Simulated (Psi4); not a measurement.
**One shape, several levels: triplet BBr2F**

Wanted: a comparison of 3 runs (UHF/3-21G, UB2PLYP/cc-pVDZ, UB3LYP/6-31G*) of triplet BBr2F. 

Program for the calculation: Psi4 1.11.

### 1 The structure to begin with

BBr2F: 4 atoms, total charge 0, spin state triplet. As SMILES of the parent species, `FB(Br)Br`. The shape is that of a PBE0-D4/def2-TZVP optimisation. That shape belongs to the parent species and isn't relaxed for this state.

Bond lengths: F1–B2 1.307 Å, B2–Br3 1.901 Å, B2–Br4 1.901 Å. Angles: F1–B2–Br3 119.1°, F1–B2–Br4 119.1°, Br3–B2–Br4 121.7°.

### 2 Energy and gradient at UHF/3-21G (run 1)

calc.in reads:

```
memory 2200 MB

molecule {
  0 3
  F      2.48791893     0.88053679     0.68855951
  B      0.23425045     0.08271331     0.06455304
  Br    -0.91281331    -3.07915754     1.32554839
  Br    -1.80935607     2.11590744    -2.07866094
  units bohr
  symmetry c1
  no_reorient
  no_com
}

set {
  reference uhf
  puream true
  e_convergence 1e-09
  d_convergence 1e-08
  scf_type pk
  maxiter 100
}

gradient('hf/3-21G')
```

Launch:

```
$ psi4 -n 1 calc.in calc.out
```

calc.out:

```text
[...]
  Running in c1 symmetry.
[...]
  Nuclear repulsion =  430.663016925350576
[...]
  Multiplicity = 3
[...]
  Nalpha       = 43
  Nbeta        = 41
[...]
    Number of basis functions: 62
[...]
   @UHF iter   1: -5243.33498337331184   -3.00492e+00   7.73011e-03 ADIIS/DIIS
[...]
   @UHF iter  20: -5243.43109148243730   -2.36469e-11   9.96650e-09 DIIS
[...]
   @S^2 Observed:                2.024212365E+00
[...]
  @UHF Final Energy: -5243.43109148243730
   => Energetics <=
    Nuclear Repulsion Energy =            430.6630169253505755
    One-Electron Energy =               -8169.0619017547969634
    Two-Electron Energy =                2494.9677933470097742
    Total Energy =                      -5243.4310914824363863
  UHF NO Occupations:
  HONO-2 :   41  A 1.9915500
  HONO-1 :   42  A 1.0000000
[...]
  -Total Gradient:
     Atom            X                  Y                   Z
    ------   -----------------  -----------------  -----------------
       1       -0.085260891080    -0.030219569175    -0.023663115630
       2        0.021313977031     0.007642958402     0.006064997251
       3        0.028022119572     0.034197511074    -0.006211756584
       4        0.035924794475    -0.011620900418     0.023809874768
[...]
```

It took 4.2 s on 1 thread of AMD EPYC 7R43 (Zen 3), shared host; peak memory 0.22 GiB.

### 3 A single-point energy at UB2PLYP/cc-pVDZ (density fitting for correlation) (run 2)

input.json reads:

```json
{
  "schema_name": "qcschema_input",
  "schema_version": 1,
  "molecule": {
    "schema_name": "qcschema_molecule",
    "schema_version": 2,
    "symbols": ["F", "B", "Br", "Br"],
    "geometry": [2.48791893, 0.88053679, 0.68855951, 0.23425045, 0.08271331, 0.06455304, -0.91281331, -3.07915754, 1.32554839, -1.80935607, 2.11590744, -2.07866094],
    "molecular_charge": 0,
    "molecular_multiplicity": 3,
    "fix_symmetry": "c1"
  },
  "driver": "energy",
  "model": {
    "method": "b2plyp",
    "basis": "cc-pVDZ"
  },
  "keywords": {
    "reference": "uks",
    "puream": true,
    "e_convergence": 1e-09,
    "d_convergence": 1e-08,
    "scf_type": "pk",
    "dft_radial_points": 99,
    "dft_spherical_points": 590,
    "num_frozen_docc": 20,
    "maxiter": 100
  }
}
```

Launch:

```
$ psi4 --qcschema input.json -n 1 --memory 2200MB
```

stdout:

```text
[...]
  Running in c1 symmetry.
[...]
  Nuclear repulsion =  430.663016925350576
[...]
  Multiplicity = 3
[...]
  Nalpha       = 43
  Nbeta        = 41
[...]
    Number of basis functions: 82
[...]
   @UKS iter   1: -5271.56507877060267   -2.78194e+00   8.95236e-03 ADIIS/DIIS
[...]
   @UKS iter  15: -5271.73453679949671   -2.72848e-12   6.68632e-09 DIIS
[...]
   @S^2 Observed:                2.013708919E+00
[...]
  @UKS Final Energy: -5271.73453679949671
   => Energetics <=
    Nuclear Repulsion Energy =            430.6630169253505755
    One-Electron Energy =               -8193.3556970766057930
    Two-Electron Energy =                2584.6944248589929884
    DFT Exchange-Correlation Energy =     -93.7362815072341391
    Empirical Dispersion Energy =           0.0000000000000000
    VV10 Nonlocal Energy =                  0.0000000000000000
    Total Energy =                      -5271.7345367994967091
[...]
 Multipole Moments:
 ------------------------------------------------------------------------------------
     Multipole            Electronic (a.u.)      Nuclear  (a.u.)        Total (a.u.)
 ------------------------------------------------------------------------------------
 L = 1.  Multiply by 2.5417464519 to convert [e a0] to [Debye]
 Dipole X            :         -2.7649684            2.0637667           -0.7012016
 Dipole Y            :         -0.9781779            0.7303475           -0.2478304
 Dipole Z            :         -0.7646857            0.5710683           -0.1936173
 Magnitude           :                                                    0.7684994
[...]
```

The result, in JSON:

```text
{
 "driver": "energy",
 "model": {
  "method": "b2plyp",
  "basis": "cc-pVDZ"
 },
 "success": true,
 "return_result": -5271.905479408083,
 "properties": {
  "calcinfo_nbasis": 82,
  "calcinfo_nmo": 82,
  "calcinfo_nalpha": 43,
  "calcinfo_nbeta": 41,
  "calcinfo_natom": 4,
  "nuclear_repulsion_energy": 430.6630169253506,
  "return_energy": -5271.905479408083,
  "scf_one_electron_energy": -8193.355697076606,
  "scf_two_electron_energy": 2584.694424858993,
  "scf_xc_energy": -93.73628150723414,
  "scf_dipole_moment": [-0.7012016373433685, -0.2478304209872484, -0.19361733220354815],
  "scf_total_energy": -5271.734536799497,
  "scf_iterations": 15
 }
}
```

It took 48 s on 1 thread of AMD EPYC 7R43 (Zen 3), shared host; peak memory 0.93 GiB.

### 4 Energy and forces at UB3LYP/6-31G(d) (Cartesian functions) (run 3)

calc.dat reads:

```
memory 2200 mb

molecule m {
  0 3
  F      2.48791893     0.88053679     0.68855951
  B      0.23425045     0.08271331     0.06455304
  Br    -0.91281331    -3.07915754     1.32554839
  Br    -1.80935607     2.11590744    -2.07866094
  units au
  symmetry c1
}

set reference uks
set puream false
set e_convergence 1e-09
set d_convergence 1e-08
set scf_type pk
set dft_radial_points 99
set dft_spherical_points 590
set maxiter 100

gradient('b3lyp/6-31G*')
```

Launch:

```
$ psi4 -n 1 calc.dat calc.out
```

calc.out:

```text
[...]
  Running in c1 symmetry.
[...]
  Nuclear repulsion =  430.663016925350576
[...]
  Multiplicity = 3
[...]
  Nalpha       = 43
  Nbeta        = 41
[...]
    Number of basis functions: 100
[...]
   @UKS iter   1: -5271.78312096924310   -2.25656e+00   2.25162e-02 ADIIS/DIIS
[...]
   @UKS iter  14: -5272.37150541942992   -9.09495e-13   2.82368e-09 DIIS
[...]
   @S^2 Observed:                2.005349387E+00
[...]
  @UKS Final Energy: -5272.37150541942992
   => Energetics <=
    Nuclear Repulsion Energy =            430.6630169253505755
    One-Electron Energy =               -8192.7477786292820383
    Two-Electron Energy =                2648.2967382241440646
    DFT Exchange-Correlation Energy =    -158.5834819396422688
    Empirical Dispersion Energy =           0.0000000000000000
    VV10 Nonlocal Energy =                  0.0000000000000000
    Total Energy =                      -5272.3715054194299228
[...]
  -Total Gradient:
     Atom            X                  Y                   Z
    ------   -----------------  -----------------  -----------------
       1       -0.054001919060    -0.019133742407    -0.014976460481
       2        0.015335365065     0.005472758131     0.004322996189
       3        0.016739304085     0.021882168751    -0.004534597867
       4        0.021930363188    -0.008220102404     0.015188892313
[...]
```

Wall time 30 s (1 thread of AMD EPYC 7R43 (Zen 3), shared host); peak memory 0.82 GiB.

### 5 Overview of the runs

```csv
run,level,task,frozen core orbitals,energy (Eh),dipole moment (D),HOMO energy (eV),⟨S²⟩,wall time
1,UHF/3-21G,gradient,0,-5243.431091,2.41,-5.68,2.024,4.2 s
2,UB2PLYP/cc-pVDZ (density fitting for correlation),energy,20,-5271.905479,–,-3.80,2.014,48 s
3,UB3LYP/6-31G* (Cartesian functions),gradient,0,-5272.371505,1.58,-2.51,2.005,30 s
```

### 6 Summary of results

```
                                 quantity           value
                      run 3: total energy  -5272.37151 Eh
                     run 3: dipole moment          1.58 D
run 3: HOMO energy (highest over α and β)        -2.51 eV
                              run 3: ⟨S²⟩           2.005
          run 3: largest force on an atom      3.045 eV/Å
```

**Reading.** Totals of different functionals can't be ranked against each other. All runs together took 82 s, the longest 48 s.
